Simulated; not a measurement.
# BCCD(T)/6-31G(d) (spherical functions) run of C3H6O2 (propionic acid)

What is the electronic atomisation energy of C3H6O2 (propionic acid) at BCCD(T)/6-31G* (spherical functions)? 

Program for the calculation: unnamed code.

61 further runs of the same task are left out: 61 set aside as unsound or not needed. Runs told in other sessions of the task aren't counted.

## Step 1: The system as given

C3H6O2 has 11 atoms, charge 0, and is taken as a singlet. SMILES: `CCC(=O)O`. The coordinates come from a PBE0-D4/def2-TZVP relaxation. This is one conformer, not always the lowest.

Bond lengths: C1–C2 1.514 Å, C2–C3 1.501 Å, C3–O4 1.201 Å, C3–O5 1.346 Å, C1–H6 1.091 Å, C1–H7 1.091 Å, C1–H8 1.091 Å, C2–H9 1.095 Å, C2–H10 1.095 Å, O5–H11 0.967 Å. Some angles: C1–C2–C3 113.0°, C2–C3–O4 126.0°, C2–C3–O5 111.6°, O4–C3–O5 122.4°, C1–C2–H9 111.8°, C1–C2–H10 111.8°, C3–C2–H9 107.3°, C3–C2–H10 107.3°, C2–C1–H6 111.0°, C2–C1–H7 111.0°.

## Step 2: The energy at BCCD(T)/6-31G(d) (spherical functions)

Input file in.yaml:

```yaml
basis:
  gaussian:
    orbitals: 6-31G_st_-spherical.json
crystal:
  periodic: [false, false, false]
  atoms:
    - {symbol: C, position_ang: [-0.783540, 1.128090, 0.546590]}
    - {symbol: C, position_ang: [0.341270, 0.117580, 0.477050]}
    - {symbol: C, position_ang: [0.234880, -0.799450, -0.706330]}
    - {symbol: O, position_ang: [-0.627890, -0.777290, -1.540880]}
    - {symbol: O, position_ang: [1.247060, -1.686370, -0.738830]}
    - {symbol: H, position_ang: [-1.752370, 0.631450, 0.613470]}
    - {symbol: H, position_ang: [-0.800920, 1.756460, -0.344810]}
    - {symbol: H, position_ang: [-0.664880, 1.771580, 1.419910]}
    - {symbol: H, position_ang: [1.320940, 0.603390, 0.424350]}
    - {symbol: H, position_ang: [0.378780, -0.510780, 1.372740]}
    - {symbol: H, position_ang: [1.106680, -2.234670, -1.523290]}
correlation:
  method: bccd_t
  frozen_orbitals: {C: 1, H: 0, O: 1}
accuracy: high
scf:
  omitted_lower_state_checks: [cluster_reference, increment]
```

The basis set 6-31G* is read from a file made from the Basis Set Exchange's data (not shown).

Run with:

```sh
dft run in.yaml --threads 1 --pin off --max-ram 3480MiB --events-out events.jsonl --progress --plain --runs-dir runs
```

The log of the run (excerpt; [...] marks lines left out):

```text
Warning: RAYON_NUM_THREADS=1 ignored (pool sized by the plan → 1); use --threads N
Functional definition: HF
  name "HF"
[...]
2006 factors; integrals over basis functions are off by at most 3.4e-9 eV
[...]
mean field -7261.19078233 eV, -266.8438394387 hartree, gradient 5.2e-8 eV, S^2 0.000000; 0 other end points of the search recorded, 0 dependent functions left out
5 core orbitals not correlated: weight in the atoms' cores, before any rotation towards them, 1.000 or more for the frozen orbitals, at most 0.000 for the correlated occupied ones
reference -7261.19078233 eV, -266.8438394387 hartree; 15, 15 occupied and 62, 62 virtual orbitals, 2006 factors
second order -19.88086075 eV of doubles, -0.00000000 eV of singles
cycle   1  -20.15197200 eV  change   -2.7e-1 eV  update   1.1e-1
[...]
cycle  21  -20.79987346 eV  change    2.3e-9 eV  update  9.7e-10
perturbative correction -0.65047179 eV, -0.0239043975 hartree
Total energy: -7282.64112759 eV, -267.6321250873 hartree
Checks for a lower state left out: cluster_reference, increment
```

Wall time 25 s (1 thread of Arm Neoverse V2, shared host); peak memory 0.68 GiB.

## Step 3: The C atom

Input file molecule.yaml:

```yaml
crystal:
  periodic: [false, false, false]
  atoms:
    - symbol: C
      position_ang: [0.000000, 0.000000, 0.000000]
basis:
  gaussian:
    orbitals: 6-31G_st_-spherical.json
scf:
  omitted_lower_state_checks: [cluster_reference, increment]
accuracy: high
magnetization:
  spin_polarized: true
  initial_magnetization: 2
correlation:
  method: bccd_t
  frozen_orbitals: {C: 1}
```

The basis set 6-31G* is read from a file made from the Basis Set Exchange's data (not shown).

Run with:

```sh
dft run molecule.yaml --threads 1 --pin off --max-ram 3480MiB --events-out events.jsonl --progress --plain --runs-dir runs
```

The log of the run (excerpt; [...] marks lines left out):

```text
Warning: RAYON_NUM_THREADS=1 ignored (pool sized by the plan → 1); use --threads N
[... 2 set-up lines as earlier in the session ...]
[...]
96 factors; integrals over basis functions are off by at most 1.1e-9 eV
[...]
mean field -1025.34072536 eV, -37.6805766559 hartree, gradient 9.8e-8 eV, S^2 2.004711; 3 other end points of the search recorded, 0 dependent functions left out
1 core orbitals not correlated: weight in the atoms' cores, before any rotation towards them, 1.000 or more for the frozen orbitals, at most 0.000 for the correlated occupied ones
reference -1025.34072536 eV, -37.6805766559 hartree; 3, 1 occupied and 10, 12 virtual orbitals, 96 factors
second order -1.38407350 eV of doubles, -0.00000000 eV of singles
cycle   1  -1.72851400 eV  change   -3.4e-1 eV  update   4.3e-2
[...]
cycle  14  -1.89832066 eV  change  -1.3e-10 eV  update  4.2e-10
perturbative correction -0.02536329 eV, -0.0009320838 hartree
Total energy: -1027.26440931 eV, -37.7512707373 hartree
Checks for a lower state left out: cluster_reference, increment
```

It took 0.2 s on 1 thread of Arm Neoverse V2, shared host.

## Step 4: The H atom: a single-point energy at UHF/6-31G(d) (spherical functions)

Input file job.yaml:

```yaml
basis:
  gaussian: {orbitals: "6-31G*"}
crystal:
  periodic: [false, false, false]
  atoms:
    - {symbol: H, position_ang: [0.000000, 0.000000, 0.000000]}
accuracy: high
magnetization: {spin_polarized: true, initial_magnetization: 1}
hamiltonian: {xc: hf}
```

Run the same way, it converges to -0.49823 Eh (log not shown).

## Step 5: The O atom, same level

Input file run.yaml:

```yaml
crystal:
  periodic: [false, false, false]
  atoms:
    - symbol: O
      position_ang: [0.000000, 0.000000, 0.000000]
basis:
  gaussian:
    orbitals: 6-31G_st_-spherical.json
magnetization:
  spin_polarized: true
  initial_magnetization: 2
correlation:
  method: bccd_t
  frozen_orbitals: {O: 1}
accuracy: high
scf:
  omitted_lower_state_checks: [cluster_reference, increment]
```

The basis set 6-31G* is read from a file made from the Basis Set Exchange's data (not shown).

Run the same way, it converges to -74.89474 Eh (log not shown).

## Step 6: Outcome

Level: BCCD(T)/6-31G* (spherical functions), 5 core orbitals frozen.

| quantity | value |
| --- | --- |
| molecule: total energy | -267.63213 Eh |
| molecule: correlation energy (5 core orbitals frozen) | -788.3 mEh |
| molecule: (T) correction | -23.90 mEh |
| C atom: total energy | -37.75127 Eh |
| C atom: correlation energy (1 core orbital frozen) | -70.7 mEh |
| C atom: (T) correction | -0.93 mEh |
| C atom: ⟨S²⟩ of the reference determinant | 2.005 |
| H atom: total energy | -0.49823 Eh |
| H atom: ⟨S²⟩ | 0.750 |
| O atom: total energy | -74.89474 Eh |
| O atom: correlation energy (1 core orbital frozen) | -111.6 mEh |
| O atom: (T) correction | -0.93 mEh |
| O atom: ⟨S²⟩ of the reference determinant | 2.006 |
| electronic atomisation energy | 43.523 eV |

In words: Taking the molecule apart into free atoms costs 43.52 eV (4199 kJ/mol), before zero-point energy and without spin-orbit coupling. The triples (molecule) make up 3.0 % of the correlation energy. The triples (C atom) make up 1.3 % of the correlation energy. The triples (O atom) make up 0.8 % of the correlation energy.
